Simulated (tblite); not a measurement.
# C4H9Al (SMILES C=CC[CH2][AlH2]): a chain of runs

We compute energy and gradient (GFN1-xTB), then energy and gradient (GFN1-xTB), then energy and gradient (GFN1-xTB) of C4H9Al. The setting varied is the electronic temperature. 

The results are computed with tblite 0.8.0.

5 further runs of the same task are left out: 1 that didn't finish, 4 set aside as unsound or not needed.

## Step 1: The system as given

C4H9Al: 14 atoms, total charge 0, spin state singlet. As SMILES, `C=CC[CH2][AlH2]`. Geometry: a GFN2-xTB relaxation, a rough one for these elements and not checked as a minimum. This is one conformer, not always the lowest.

Bond lengths: C1–C2 1.318 Å, C2–C3 1.489 Å, C3–C4 1.549 Å, C4–Al5 2.001 Å, C1–H6 1.078 Å, C1–H7 1.077 Å, C2–H8 1.098 Å, C3–H9 1.093 Å, C3–H10 1.096 Å, C4–H11 1.102 Å, C4–H12 1.098 Å, Al5–H13 1.551 Å, Al5–H14 1.554 Å. Some angles: C1–C2–C3 126.9°, C2–C3–C4 109.5°, C3–C4–Al5 104.2°, C1–C2–H8 120.0°, C3–C2–H8 113.1°, C2–C1–H6 121.3°, C2–C1–H7 122.4°, C2–C3–H9 110.6°, C2–C3–H10 108.3°, C4–C3–H9 111.6°.

## Step 2: Energy and gradient at GFN1-xTB (electronic temperature 50 K) (run 1)

script.py

```python
# GFN1-xTB energy and gradient
import json
import numpy as np
from tblite.interface import Calculator

symbols = ["C", "C", "C", "C", "Al", "H", "H", "H", "H", "H", "H", "H", "H", "H"]
numbers = np.array([6, 6, 6, 6, 13, 1, 1, 1, 1, 1, 1, 1, 1, 1])
positions = np.array([  # bohr
    [-1.186219, -0.762127, 4.016726],
    [-0.249784, 0.233457, 1.934588],
    [1.713755, -0.890439, 0.261595],
    [0.665127, -1.114938, -2.461255],
    [-0.896240, 2.262286, -3.134867],
    [-0.520147, -2.550922, 4.727962],
    [-2.633522, 0.158699, 5.110462],
    [-0.952668, 2.062466, 1.250016],
    [2.328426, -2.721697, 0.993637],
    [3.354982, 0.374279, 0.243926],
    [-0.772671, -2.621409, -2.480492],
    [2.191591, -1.798887, -3.689993],
    [-3.732247, 2.639777, -3.775314],
    [0.689580, 4.729436, -2.996992],
])

xtb = Calculator("GFN1-xTB", numbers, positions, charge=0, uhf=0)
xtb.set("temperature", 50 * 3.166811563e-6)  # kB T in hartree
res = xtb.singlepoint()

print(f"E(total): {res.get('energy'):.8f} Eh")
eps = np.atleast_2d(res.get("orbital-energies")) * 27.211386
occ = np.atleast_2d(res.get("orbital-occupations"))
filled = occ.sum(axis=0) if eps.shape[0] == 1 else occ[0]
homo = np.nonzero(filled > 0.5)[0].max()
print(f"HOMO {eps[0, homo]:.4f} eV")
if homo + 1 < eps.shape[1]:
    print(f"LUMO {eps[0, homo + 1]:.4f} eV, gap {eps[0, homo + 1] - eps[0, homo]:.4f} eV")
mu = res.get("dipole") * 2.541746
print(f"Dipole moment: {np.linalg.norm(mu):.4f} D, components " + " ".join(f"{c:.4f}" for c in mu))
q = res.get("charges")
g = res.get("gradient")
print("atom     charge      dE/dx        dE/dy        dE/dz   (Eh/bohr)")
for i, s in enumerate(symbols):
    print(f"{s:<2}{i + 1:<3} {q[i]:9.4f} {g[i, 0]:12.7f} {g[i, 1]:12.7f} {g[i, 2]:12.7f}")
print(f"gradient norm {np.linalg.norm(g):.6f} Eh/bohr")
out = {k: np.asarray(res.get(k)).tolist() for k in ("energy", "gradient", "charges", "dipole", "orbital-energies", "orbital-occupations")}
out.update(symbols=symbols, positions=(positions * 0.529177210903).tolist())
json.dump(out, open("results.json", "w"))
```

On the command line:

```bash
$ python script.py
```

The program printed:

```text
------------------------------------------------------------
  cycle        total energy    energy error   density error
------------------------------------------------------------
      1     -14.52496769044  -1.4728692E+01   5.5369660E-01
      2     -14.53446903291  -9.5013425E-03   3.2400127E-01
      3     -14.53462941461  -1.6038170E-04   3.4048637E-02
      4     -14.53581208611  -1.1826715E-03   8.0444021E-03
      5     -14.53588619615  -7.4110043E-05   9.8637832E-04
      6     -14.53588790052  -1.7043700E-06   2.9919608E-04
      7     -14.53588801214  -1.1161665E-07   6.8757366E-05
      8     -14.53588801724  -5.0988387E-09   1.8258502E-05
------------------------------------------------------------

 total:                                   0.018 sec
E(total): -14.53588802 Eh
HOMO -11.1942 eV
LUMO -6.6902 eV, gap 4.5039 eV
Dipole moment: 1.5018 D, components 0.6257 -1.1905 0.6683
atom     charge      dE/dx        dE/dy        dE/dz   (Eh/bohr)
C 1     -0.0858   -0.0001906    0.0018460   -0.0006751
C 2     -0.0000    0.0018360   -0.0048778    0.0022971
C 3     -0.0270   -0.0022248    0.0045073    0.0032177
C 4     -0.1906    0.0021301   -0.0020874   -0.0013458
Al5      0.3386   -0.0016903    0.0025214    0.0015472
H 6      0.0366   -0.0008446    0.0033304   -0.0017530
H 7      0.0371    0.0024372   -0.0017645   -0.0020822
H 8      0.0412    0.0023272   -0.0037870    0.0003224
H 9      0.0259   -0.0012201    0.0019741   -0.0003251
H 10     0.0368   -0.0024477   -0.0005921   -0.0003951
H 11     0.0353   -0.0002755    0.0005331   -0.0002610
H 12     0.0377   -0.0002524   -0.0013199    0.0006152
H 13    -0.1400    0.0022013    0.0009259   -0.0005120
H 14    -0.1459   -0.0017858   -0.0012095   -0.0006502
gradient norm 0.012963 Eh/bohr
```

Run time: 0.32 s. Hardware: 1 thread of Intel Xeon at 2.50GHz (Skylake/Cascade Lake), shared host.

## Step 3: Energy and gradient at GFN1-xTB (run 2)

xtb_job.py

```python
import json
import numpy as np
from tblite.interface import Calculator

symbols = ["C", "C", "C", "C", "Al", "H", "H", "H", "H", "H", "H", "H", "H", "H"]
numbers = np.array([6, 6, 6, 6, 13, 1, 1, 1, 1, 1, 1, 1, 1, 1])
positions = np.array([  # bohr
    [-1.186219, -0.762127, 4.016726],
    [-0.249784, 0.233457, 1.934588],
    [1.713755, -0.890439, 0.261595],
    [0.665127, -1.114938, -2.461255],
    [-0.896240, 2.262286, -3.134867],
    [-0.520147, -2.550922, 4.727962],
    [-2.633522, 0.158699, 5.110462],
    [-0.952668, 2.062466, 1.250016],
    [2.328426, -2.721697, 0.993637],
    [3.354982, 0.374279, 0.243926],
    [-0.772671, -2.621409, -2.480492],
    [2.191591, -1.798887, -3.689993],
    [-3.732247, 2.639777, -3.775314],
    [0.689580, 4.729436, -2.996992],
])

xtb = Calculator("GFN1-xTB", numbers, positions, charge=0, uhf=0)
xtb.set("temperature", 300 * 3.166811563e-6)
wfn = xtb.singlepoint()

print(f"total energy: {wfn.get('energy'):.8f} Eh")
eps = np.atleast_2d(wfn.get("orbital-energies")) * 27.211386
occ = np.atleast_2d(wfn.get("orbital-occupations"))
filled = occ.sum(axis=0) if eps.shape[0] == 1 else occ[0]
homo = np.nonzero(filled > 0.5)[0].max()
print("  MO   occupation   energy/eV")
for i in range(max(0, homo - 4), min(eps.shape[1], homo + 5)):
    print(f"{i + 1:4d} {filled[i]:10.4f} {eps[0, i]:12.4f}")
mu = wfn.get("dipole") * 2.541746
print(f"Dipole moment: {np.linalg.norm(mu):.4f} D, components " + " ".join(f"{c:.4f}" for c in mu))
q = wfn.get("charges")
g = wfn.get("gradient")
print("atom     charge      dE/dx        dE/dy        dE/dz   (Eh/bohr)")
for i, s in enumerate(symbols):
    print(f"{s:<2}{i + 1:<3} {q[i]:9.4f} {g[i, 0]:12.7f} {g[i, 1]:12.7f} {g[i, 2]:12.7f}")
print(f"gradient norm {np.linalg.norm(g):.6f} Eh/bohr")
out = {k: np.asarray(wfn.get(k)).tolist() for k in ("energy", "gradient", "charges", "dipole", "orbital-energies", "orbital-occupations")}
out.update(symbols=symbols, positions=(positions * 0.529177210903).tolist())
json.dump(out, open("results.json", "w"))
```

On the command line:

```bash
$ python xtb_job.py
```

The program printed:

```text
------------------------------------------------------------
  cycle        total energy    energy error   density error
------------------------------------------------------------
      1     -14.52496769044  -1.4728692E+01   5.5369660E-01
      2     -14.53446903291  -9.5013425E-03   3.2400127E-01
      3     -14.53462941461  -1.6038170E-04   3.4048637E-02
      4     -14.53581208611  -1.1826715E-03   8.0444021E-03
      5     -14.53588619615  -7.4110043E-05   9.8637832E-04
      6     -14.53588790052  -1.7043700E-06   2.9919608E-04
      7     -14.53588801214  -1.1161665E-07   6.8757366E-05
      8     -14.53588801724  -5.0988387E-09   1.8258502E-05
------------------------------------------------------------

 total:                                   0.021 sec
total energy: -14.53588802 Eh
  MO   occupation   energy/eV
  10     2.0000     -13.3090
  11     2.0000     -12.8784
  12     2.0000     -12.0695
  13     2.0000     -11.9559
  14     2.0000     -11.1942
  15     0.0000      -6.6902
  16     0.0000      -5.1858
  17     0.0000      -4.4950
  18     0.0000      -3.3999
Dipole moment: 1.5018 D, components 0.6257 -1.1905 0.6683
atom     charge      dE/dx        dE/dy        dE/dz   (Eh/bohr)
C 1     -0.0858   -0.0001906    0.0018460   -0.0006751
C 2     -0.0000    0.0018360   -0.0048778    0.0022971
C 3     -0.0270   -0.0022248    0.0045073    0.0032177
C 4     -0.1906    0.0021301   -0.0020874   -0.0013458
Al5      0.3386   -0.0016903    0.0025214    0.0015472
H 6      0.0366   -0.0008446    0.0033304   -0.0017530
H 7      0.0371    0.0024372   -0.0017645   -0.0020822
H 8      0.0412    0.0023272   -0.0037870    0.0003224
H 9      0.0259   -0.0012201    0.0019741   -0.0003251
H 10     0.0368   -0.0024477   -0.0005921   -0.0003951
H 11     0.0353   -0.0002755    0.0005331   -0.0002610
H 12     0.0377   -0.0002524   -0.0013199    0.0006152
H 13    -0.1400    0.0022013    0.0009259   -0.0005120
H 14    -0.1459   -0.0017858   -0.0012095   -0.0006502
gradient norm 0.012963 Eh/bohr
```

Run time: 0.41 s. Hardware: 1 thread of Intel Xeon at 2.50GHz (Skylake/Cascade Lake), shared host.

## Step 4: Energy and forces at GFN1-xTB (electronic temperature 1000 K) (run 3)

run.py

```python
import json
import numpy as np
from tblite.interface import Calculator

symbols = ["C", "C", "C", "C", "Al", "H", "H", "H", "H", "H", "H", "H", "H", "H"]
numbers = np.array([6, 6, 6, 6, 13, 1, 1, 1, 1, 1, 1, 1, 1, 1])
positions = np.array([  # bohr
    [-1.186219, -0.762127, 4.016726],
    [-0.249784, 0.233457, 1.934588],
    [1.713755, -0.890439, 0.261595],
    [0.665127, -1.114938, -2.461255],
    [-0.896240, 2.262286, -3.134867],
    [-0.520147, -2.550922, 4.727962],
    [-2.633522, 0.158699, 5.110462],
    [-0.952668, 2.062466, 1.250016],
    [2.328426, -2.721697, 0.993637],
    [3.354982, 0.374279, 0.243926],
    [-0.772671, -2.621409, -2.480492],
    [2.191591, -1.798887, -3.689993],
    [-3.732247, 2.639777, -3.775314],
    [0.689580, 4.729436, -2.996992],
])

calc = Calculator("GFN1-xTB", numbers, positions, charge=0, uhf=0)
calc.set("temperature", 1000 * 3.166811563e-6)  # kelvin to hartree
res = calc.singlepoint()

print(f"Energy: {res.get('energy'):.8f} Eh")
eps = np.atleast_2d(res.get("orbital-energies")) * 27.211386
occ = np.atleast_2d(res.get("orbital-occupations"))
filled = occ.sum(axis=0) if eps.shape[0] == 1 else occ[0]
homo = np.nonzero(filled > 0.5)[0].max()
print(f"HOMO {eps[0, homo]:.4f} eV")
if homo + 1 < eps.shape[1]:
    print(f"LUMO {eps[0, homo + 1]:.4f} eV, gap {eps[0, homo + 1] - eps[0, homo]:.4f} eV")
mu = res.get("dipole") * 2.541746
print(f"dipole: {np.linalg.norm(mu):.4f} D, components " + " ".join(f"{c:.4f}" for c in mu))
q = res.get("charges")
g = res.get("gradient")
print("atom     charge      dE/dx        dE/dy        dE/dz   (Eh/bohr)")
for i, s in enumerate(symbols):
    print(f"{s:<2}{i + 1:<3} {q[i]:9.4f} {g[i, 0]:12.7f} {g[i, 1]:12.7f} {g[i, 2]:12.7f}")
print(f"gradient norm {np.linalg.norm(g):.6f} Eh/bohr")
out = {k: np.asarray(res.get(k)).tolist() for k in ("energy", "gradient", "charges", "dipole", "orbital-energies", "orbital-occupations")}
out.update(symbols=symbols, positions=(positions * 0.529177210903).tolist())
json.dump(out, open("results.json", "w"))
```

On the command line:

```bash
$ python run.py
```

The program printed:

```text
------------------------------------------------------------
  cycle        total energy    energy error   density error
------------------------------------------------------------
      1     -14.52496769044  -1.4728692E+01   5.5369660E-01
      2     -14.53446903291  -9.5013425E-03   3.2400127E-01
      3     -14.53462941461  -1.6038170E-04   3.4048637E-02
      4     -14.53581208611  -1.1826715E-03   8.0444021E-03
      5     -14.53588619615  -7.4110043E-05   9.8637832E-04
      6     -14.53588790052  -1.7043701E-06   2.9919608E-04
      7     -14.53588801214  -1.1161664E-07   6.8757366E-05
      8     -14.53588801724  -5.0988316E-09   1.8258502E-05
------------------------------------------------------------

 total:                                   0.022 sec
Energy: -14.53588802 Eh
HOMO -11.1942 eV
LUMO -6.6902 eV, gap 4.5039 eV
dipole: 1.5018 D, components 0.6257 -1.1905 0.6683
atom     charge      dE/dx        dE/dy        dE/dz   (Eh/bohr)
C 1     -0.0858   -0.0001906    0.0018460   -0.0006751
C 2     -0.0000    0.0018360   -0.0048778    0.0022971
C 3     -0.0270   -0.0022248    0.0045073    0.0032177
C 4     -0.1906    0.0021301   -0.0020874   -0.0013458
Al5      0.3386   -0.0016903    0.0025214    0.0015472
H 6      0.0366   -0.0008446    0.0033304   -0.0017530
H 7      0.0371    0.0024372   -0.0017645   -0.0020822
H 8      0.0412    0.0023272   -0.0037870    0.0003224
H 9      0.0259   -0.0012201    0.0019741   -0.0003251
H 10     0.0368   -0.0024477   -0.0005921   -0.0003951
H 11     0.0353   -0.0002755    0.0005331   -0.0002610
H 12     0.0377   -0.0002524   -0.0013199    0.0006152
H 13    -0.1400    0.0022013    0.0009259   -0.0005120
H 14    -0.1459   -0.0017858   -0.0012095   -0.0006502
gradient norm 0.012963 Eh/bohr
```

Wall time 0.33 s (1 thread of Intel Xeon at 2.50GHz (Skylake/Cascade Lake), shared host).

## Step 5: Summary of results

| quantity | value |
| --- | --- |
| run 1, GFN1-xTB: total energy | -14.53589 Eh |
| run 1, GFN1-xTB: dipole moment | 1.50 D |
| run 1, GFN1-xTB: HOMO energy | -11.19 eV |
| run 1, GFN1-xTB: LUMO energy | -6.69 eV |
| run 1, GFN1-xTB: HOMO–LUMO gap | 4.50 eV |
| run 1, GFN1-xTB: largest force on an atom | 0.307 eV/Å |

In words: The largest force (run 1, GFN1-xTB) is 0.31 eV/Å: the shape isn't a stationary point for this species at this level. The largest force (run 3, GFN1-xTB) is 0.31 eV/Å: the shape isn't a stationary point for this species at this level. The largest force (run 2, GFN1-xTB) is 0.31 eV/Å: the shape isn't a stationary point for this species at this level. Mulliken charges (run 2, GFN1-xTB) run from -0.19 on C4 to +0.34 on Al5.
